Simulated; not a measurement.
# CH7BSSi: geometry optimisation

The task: find the minimum of CH7BSSi nearest to the start.

The runs use an electronic-structure code; RKS r2SCAN0-D4/def2-TZVP.

## (1) The system as given

SMILES `[SiH3]CBS`, 11 atoms, charge 0, spin multiplicity 1.

Atoms are counted from 1 here; the program's logs count them from 0.

Bond lengths: Si1–C2 1.907 Å, Si1–H5 1.505 Å, Si1–H6 1.506 Å, Si1–H7 1.504 Å, C2–B3 1.558 Å, C2–H8 1.110 Å, C2–H9 1.111 Å, B3–S4 1.792 Å, B3–H10 1.217 Å, S4–H11 1.367 Å. Angles: C2–Si1–H5 110.0°, C2–Si1–H6 110.1°, C2–Si1–H7 110.7°, H5–Si1–H6 108.6°, H5–Si1–H7 108.8°, H6–Si1–H7 108.7°, Si1–C2–B3 108.9°, Si1–C2–H8 106.9°, Si1–C2–H9 105.6°, B3–C2–H8 114.5°, B3–C2–H9 111.3°, H8–C2–H9 109.1°, C2–B3–S4 125.5°, C2–B3–H10 121.7°, S4–B3–H10 112.7°, B3–S4–H11 98.8°.

Geometry (Å):

```xyz
11

Si   -0.8565    1.2446    0.0699
C     0.3434   -0.0757    0.7447
B     1.1049   -0.7227   -0.4511
S     0.6290   -2.2299   -1.2965
H    -1.8998    0.5953   -0.7983
H    -1.5479    1.9455    1.2101
H    -0.1158    2.2682   -0.7456
H    -0.2632   -0.7869    1.3441
H     1.0380    0.4688    1.4194
H     2.0767   -0.1900   -0.9541
H    -0.4432   -2.5745   -0.5220
```

## (2) Relaxation

input.yaml

```yaml
crystal:
  periodic: [false, false, false]
  atoms:
    - { symbol: Si, position_ang: [-0.856543, 1.24462, 0.069945] }
    - { symbol: C, position_ang: [0.343394, -0.075726, 0.744705] }
    - { symbol: B, position_ang: [1.104878, -0.722684, -0.451143] }
    - { symbol: S, position_ang: [0.628964, -2.229861, -1.296467] }
    - { symbol: H, position_ang: [-1.899806, 0.595347, -0.798297] }
    - { symbol: H, position_ang: [-1.547901, 1.945544, 1.210061] }
    - { symbol: H, position_ang: [-0.115762, 2.268243, -0.745578] }
    - { symbol: H, position_ang: [-0.263196, -0.78692, 1.344112] }
    - { symbol: H, position_ang: [1.037988, 0.468831, 1.419437] }
    - { symbol: H, position_ang: [2.076683, -0.190024, -0.954149] }
    - { symbol: H, position_ang: [-0.443198, -2.574471, -0.522026] }
basis:
  gaussian: { orbitals: def2-TZVP }
hamiltonian:
  xc: { name: r2SCAN0 }
  dispersion: d4
output:
  forces: true
relax:
  f_tol: 0.003
  max_steps: 120
```

On the command line:

```sh
> dft run input.yaml --threads 1 --pin off --max-ram 2560MiB --backend cpu --events-out ev --progress --plain --runs-dir out
```

Standard output (excerpt; [...] marks lines left out):

```text
Warning: RAYON_NUM_THREADS=1 ignored (pool sized by the plan → 1); use --threads N
[...]
Functional definition: r2SCAN0
[...]
1196 factors; their error is unknown
[...]
mean field -20539.48863167 eV, -754.8122850486 hartree, gradient 5.8e-6 eV, S^2 0.000000; 0 other end points of the search recorded, 0 dependent functions left out
[...]
reference -20539.48864276 eV, -754.8122854558 hartree; 24, 24 occupied and 154, 154 virtual orbitals, 1196 factors
relax step   1: F+E_penalty+E_count = -20539.55886880 eV  Δ(F+E_penalty+E_count) = +0.000e0 eV  max|allowed force component| = 5.547e-1 eV/Å  Δτ_max = 0.0000 Å  (29 SCF iters, accepted)
[...]
relax step   3: F+E_penalty+E_count = -20539.61802789 eV  Δ(F+E_penalty+E_count) = -5.121e-3 eV  max|allowed force component| = 3.254e-2 eV/Å  Δτ_max = 0.0156 Å  (33 SCF iters, accepted)
[...]
relax step   5: F+E_penalty+E_count = -20539.61822081 eV  Δ(F+E_penalty+E_count) = -1.675e-4 eV  max|allowed force component| = 2.591e-2 eV/Å  Δτ_max = 0.0450 Å  (31 SCF iters, accepted)
[...]
relax step   7: F+E_penalty+E_count = -20539.61880222 eV  Δ(F+E_penalty+E_count) = -2.225e-4 eV  max|allowed force component| = 9.656e-3 eV/Å  Δτ_max = 0.0210 Å  (32 SCF iters, accepted)
[...]
relax step   9: F+E_penalty+E_count = -20539.61901468 eV  Δ(F+E_penalty+E_count) = -2.942e-5 eV  max|allowed force component| = 7.584e-3 eV/Å  Δτ_max = 0.0083 Å  (33 SCF iters, accepted)
[...]
relax step  11: F+E_penalty+E_count = -20539.61902493 eV  Δ(F+E_penalty+E_count) = -1.450e-6 eV  max|allowed force component| = 1.677e-3 eV/Å  Δτ_max = 0.0005 Å  (23 SCF iters, accepted)
1196 factors; their error is unknown
[...]
mean field -20539.54829413 eV, -754.8144776033 hartree, gradient 1.2e-5 eV, S^2 0.000000; 1 other end points of the search recorded, 0 dependent functions left out
[...]
reference -20539.54830508 eV, -754.8144780059 hartree; 24, 24 occupied and 154, 154 virtual orbitals, 1196 factors
Total energy: -20539.61903588 eV, -754.8170773148 hartree
Atom 0 at    -0.855152     1.211546     0.068531 Å, force    -0.000008     0.000292     0.000018 eV/Å
Atom 1 at     0.348772    -0.067112     0.743038 Å, force     0.001173    -0.001164     0.000677 eV/Å
Atom 2 at     1.121774    -0.709603    -0.428689 Å, force    -0.001677     0.000734    -0.001313 eV/Å
Atom 3 at     0.613554    -2.178021    -1.299987 Å, force     0.000759     0.000104     0.000192 eV/Å
Atom 4 at    -1.911995     0.541902    -0.721669 Å, force     0.000092     0.000093    -0.000103 eV/Å
Atom 5 at    -1.489140     1.946680     1.186289 Å, force    -0.000115     0.000153     0.000052 eV/Å
Atom 6 at    -0.154435     2.182400    -0.800712 Å, force    -0.000081    -0.000049    -0.000287 eV/Å
Atom 7 at    -0.245624    -0.773689     1.322519 Å, force    -0.000093     0.000098     0.000212 eV/Å
Atom 8 at     1.013868     0.473669     1.416865 Å, force    -0.000317     0.000134     0.000205 eV/Å
Atom 9 at     2.105095    -0.209049    -0.878440 Å, force     0.000481    -0.000268     0.000223 eV/Å
Atom 10 at    -0.481216    -2.475825    -0.587146 Å, force    -0.000213    -0.000129     0.000123 eV/Å
Dipole moment:    -0.124159     0.004931     0.280906 e Å
```

It took 5.1 min on 1 thread of Arm Neoverse N1, shared host; peak memory 0.43 GiB.

Energy and force along the way:

```tsv
step	energy from step 1 (eV)	largest force component (eV/Å)
1	0.0000	0.5547
2	-0.0540	0.2122
3	-0.0592	0.0325
4	-0.0592	0.0264
5	-0.0594	0.0259
6	-0.0597	0.0110
7	-0.0599	0.0097
8	-0.0601	0.0146
9	-0.0601	0.0076
10	-0.0602	0.0038
11	-0.0602	0.0017
```

Bond lengths before and after, largest changes first:

```tsv
bond	before (Å)	after (Å)	change (Å)
S4–H11	1.367	1.340	-0.027
Si1–C2	1.907	1.881	-0.026
Si1–H6	1.506	1.480	-0.026
B3–H10	1.217	1.192	-0.025
Si1–H5	1.505	1.480	-0.025
Si1–H7	1.504	1.480	-0.024
C2–H9	1.111	1.090	-0.021
C2–H8	1.110	1.090	-0.020
```

## (3) What came out

| quantity | value |
| --- | --- |
| energy gained | 0.0602 eV |
| root mean square move | 0.070 Å |
| dipole moment | 1.48 D |

What this shows: Bond lengths: Si1–C2 1.881 Å, Si1–H5 1.480 Å, Si1–H6 1.480 Å, Si1–H7 1.480 Å, C2–B3 1.544 Å, C2–H8 1.090 Å, C2–H9 1.090 Å, B3–S4 1.781 Å, B3–H10 1.192 Å, S4–H11 1.340 Å. Angles: C2–Si1–H5 109.9°, C2–Si1–H6 109.9°, C2–Si1–H7 110.7°, H5–Si1–H6 108.8°, H5–Si1–H7 108.8°, H6–Si1–H7 108.7°, Si1–C2–B3 109.3°, Si1–C2–H8 106.4°, Si1–C2–H9 106.0°, B3–C2–H8 114.0°, B3–C2–H9 111.7°, H8–C2–H9 109.0°, C2–B3–S4 124.8°, C2–B3–H10 121.7°, S4–B3–H10 113.4°, B3–S4–H11 99.0°. No frequencies were computed here.
